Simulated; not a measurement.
# C3H5FSi: rigid torsion scan, by script

Aim: a rigid torsion scan, for C3H5FSi, run from a script.

Program: an electronic-structure code, driven from Python. Level of theory: Hartree-Fock/cc-pVDZ. These are calculated values, not measurements.

## (1) The system

Bond lengths: C1–C2 1.308 Å, C2–C3 1.318 Å, C3–Si4 1.851 Å, Si4–F5 1.669 Å, C1–H6 1.151 Å, C1–H7 1.047 Å, C3–H8 1.012 Å, Si4–H9 1.454 Å, Si4–H10 1.434 Å. Angles: C1–C2–C3 178.2°, C2–C1–H6 116.3°, C2–C1–H7 125.3°, H6–C1–H7 118.3°, C2–C3–Si4 118.1°, C2–C3–H8 121.2°, Si4–C3–H8 120.6°, C3–Si4–F5 103.5°, C3–Si4–H9 109.0°, C3–Si4–H10 112.2°, F5–Si4–H9 108.2°, F5–Si4–H10 108.8°, H9–Si4–H10 114.5°.

No structure file is read: the coordinates are typed or built in the script.

## (2) The code

Input file c3h5fsi.py:

```python
# -*- coding: utf-8 -*-
import dft as az
from ase import Atoms

BASIS_SET = "cc-pVDZ"
XC = "hf"
FMAX = 0.02


def main():
    atoms = Atoms(["C", "C", "C", "Si", "F", "H", "H", "H", "H", "H"], positions=[
        (0.4933, 1.0867, 1.8515),
        (-0.1398, 0.3977, 0.9371),
        (-0.7678, -0.3308, 0.0365),
        (0.1216, -0.7306, -1.5364),
        (-0.9773, -1.6603, -2.3806),
        (0.3122, 2.2235, 1.8488),
        (1.0816, 0.6796, 2.6164),
        (-1.6885, -0.7097, 0.218),
        (0.342, 0.4993, -2.2805),
        (1.3058, -1.5064, -1.3078),
    ])

    first = (
        az.Crystal.molecule_from_ase(atoms).calculation()
        .basis(gaussian=BASIS_SET)
        .functional(XC)
        .relax(force_tolerance=FMAX, max_steps=80)
    )
    atoms.positions = first.run(threads=1).report["positions_ang"]

    start = atoms.get_dihedral(1, 2, 3, 4)
    energies = {}
    for turn in range(0, 360, 30):
        turned = atoms.copy()
        turned.set_dihedral(1, 2, 3, 4, start + turn, indices=[3, 4, 8, 9])
        setup = (
            az.Crystal.molecule_from_ase(turned).calculation()
            .basis(gaussian=BASIS_SET)
            .functional(XC)
        )
        energies[round((start + turn) % 360)] = setup.run(threads=1).report["free_energy_ev"]
    floor = min(energies.values())
    print("dihedral C1-C2-Si3-F4 (deg)   E - E(min) (kcal/mol)")
    for angle, e in sorted(energies.items()):
        print(f"{angle:8d} {23.060548 * (e - floor):14.3f}  " + "#" * int(30 * (e - floor) / max(max(energies.values()) - floor, 1e-9)))


if __name__ == "__main__":
    main()
```

## (3) What the engine is handed

The engine receives this input (first run):

```yaml
crystal:
  periodic: [false, false, false]
  atoms:
    - { symbol: C, position_ang: [0.4933, 1.0867, 1.8515] }
    - { symbol: C, position_ang: [-0.1398, 0.3977, 0.9371] }
    - { symbol: C, position_ang: [-0.7678, -0.3308, 0.0365] }
    - { symbol: Si, position_ang: [0.1216, -0.7306, -1.5364] }
    - { symbol: F, position_ang: [-0.9773, -1.6603, -2.3806] }
    - { symbol: H, position_ang: [0.3122, 2.2235, 1.8488] }
    - { symbol: H, position_ang: [1.0816, 0.6796, 2.6164] }
    - { symbol: H, position_ang: [-1.6885, -0.7097, 0.218] }
    - { symbol: H, position_ang: [0.342, 0.4993, -2.2805] }
    - { symbol: H, position_ang: [1.3058, -1.5064, -1.3078] }
basis:
  gaussian:
    orbitals: cc-pVDZ
hamiltonian:
  xc: hf
relax:
  f_tol: 0.02
  max_steps: 80
```

## (4) Running it

Launch:

```sh
$ python c3h5fsi.py
```

The log of the run:

```text
dihedral C1-C2-Si3-F4 (deg)   E - E(min) (kcal/mol)
       4          1.364  #######################
      34          1.683  ############################
      64          1.401  #######################
      94          0.374  ######
     124          0.295  #####
     154          1.246  #####################
     184          1.590  ###########################
     214          0.707  ############
     244          0.000
     274          0.703  ############
     304          1.757  ##############################
     334          1.663  ############################
```

Run time: 3.3 min. Hardware: 1 thread of AMD EPYC, shared host; peak memory 0.26 GiB.

## (5) The relaxation of run 0, step by step

The steps of the relaxation:

```
step  energy from step 1 (eV)  largest force component (eV/Å)
   1                   0.0000                          3.8058
   2                  -0.0791                          2.2774
   3                  -0.2468                          0.7969
   4                  -0.3122                          0.5047
   5                  -0.3293                          0.4232
   6                  -0.3395                          0.2337
   7                  -0.3401                          0.2266
   8                  -0.3444                          0.0552
   9                  -0.3463                          0.0289
  10                  -0.3473                          0.0714
  11                  -0.3547                          0.1193
  12                  -0.3572                          0.1716
  13                  -0.3734                          0.1082
  14                  -0.3646                          0.3617
  15                  -0.3770                          0.0847
  16                  -0.3836                          0.1468
  17                  -0.3859                          0.3260
  18                  -0.3554                          0.4499
  19                  -0.3965                          0.0415
  20                  -0.3942                          0.1734
  21                  -0.3983                          0.0539
  22                  -0.3978                          0.1360
  23                  -0.3994                          0.0163
  24                  -0.4001                          0.0184
  25                  -0.4008                          0.0354
  26                  -0.4012                          0.0795
  27                  -0.3298                          1.4351
  28                  -0.4015                          0.0476
  29                  -0.4017                          0.0064
```

Step 1 is the start. Steps 14, 18, 20, 22, 27 were tried and not accepted.

Before: Bond lengths: C1–C2 1.308 Å, C2–C3 1.318 Å, C3–Si4 1.851 Å, Si4–F5 1.669 Å, C1–H6 1.151 Å, C1–H7 1.047 Å, C3–H8 1.012 Å, Si4–H9 1.454 Å, Si4–H10 1.434 Å. Angles: C1–C2–C3 178.2°, C2–C1–H6 116.3°, C2–C1–H7 125.3°, H6–C1–H7 118.3°, C2–C3–Si4 118.1°, C2–C3–H8 121.2°, Si4–C3–H8 120.6°, C3–Si4–F5 103.5°, C3–Si4–H9 109.0°, C3–Si4–H10 112.2°, F5–Si4–H9 108.2°, F5–Si4–H10 108.8°, H9–Si4–H10 114.5°.

After: Bond lengths: C1–C2 1.300 Å, C2–C3 1.305 Å, C3–Si4 1.864 Å, Si4–F5 1.638 Å, C1–H6 1.082 Å, C1–H7 1.082 Å, C3–H8 1.087 Å, Si4–H9 1.477 Å, Si4–H10 1.479 Å. Angles: C1–C2–C3 178.6°, C2–C1–H6 120.7°, C2–C1–H7 120.7°, H6–C1–H7 118.5°, C2–C3–Si4 121.1°, C2–C3–H8 118.2°, Si4–C3–H8 120.7°, C3–Si4–F5 109.4°, C3–Si4–H9 110.4°, C3–Si4–H10 111.3°, F5–Si4–H9 107.8°, F5–Si4–H10 105.7°, H9–Si4–H10 112.0°.

Run 0 is this relaxation; the runs after it count from 1.

## (6) What each run gave

From the records of these 12 runs:

```csv
run,turn (°),energy from run 1 (eV),SCF cycles,CPU time (s)
1,0,0.0000,15,2.7
2,30,0.0305,15,2.9
3,60,0.0762,15,2.8
4,90,0.0721,15,2.9
5,120,0.0592,15,2.9
6,150,0.0730,15,2.7
7,180,0.0607,15,2.9
8,210,0.0162,15,2.7
9,240,0.0128,15,2.8
10,270,0.0540,15,2.9
11,300,0.0689,15,2.7
12,330,0.0307,15,2.7
```

## (7) Outcome

| quantity | value |
| --- | --- |
| runs compared | 12 |
| range of energy | 0.076 eV |
| lowest point, turn (°) | 0 |

What this shows: The lowest point lies at a turn of 0°, the highest 0.076 eV (7.4 kJ/mol) above it at 60°. The grid can miss the true lowest and highest points, and the rest of the molecule is held rigid. Run 0: The relaxation took 23 moves; the largest shift is 1.099 Å, of atom 5 (F). So large a move can change the bonding: the results belong to the relaxed structure. The scan is rigid and the energies are electronic, in a modest basis. With rigid groups the curve can differ much from the relaxed path, the start wasn't checked as a minimum of this torsion, and equivalent turns needn't return to the same energy.
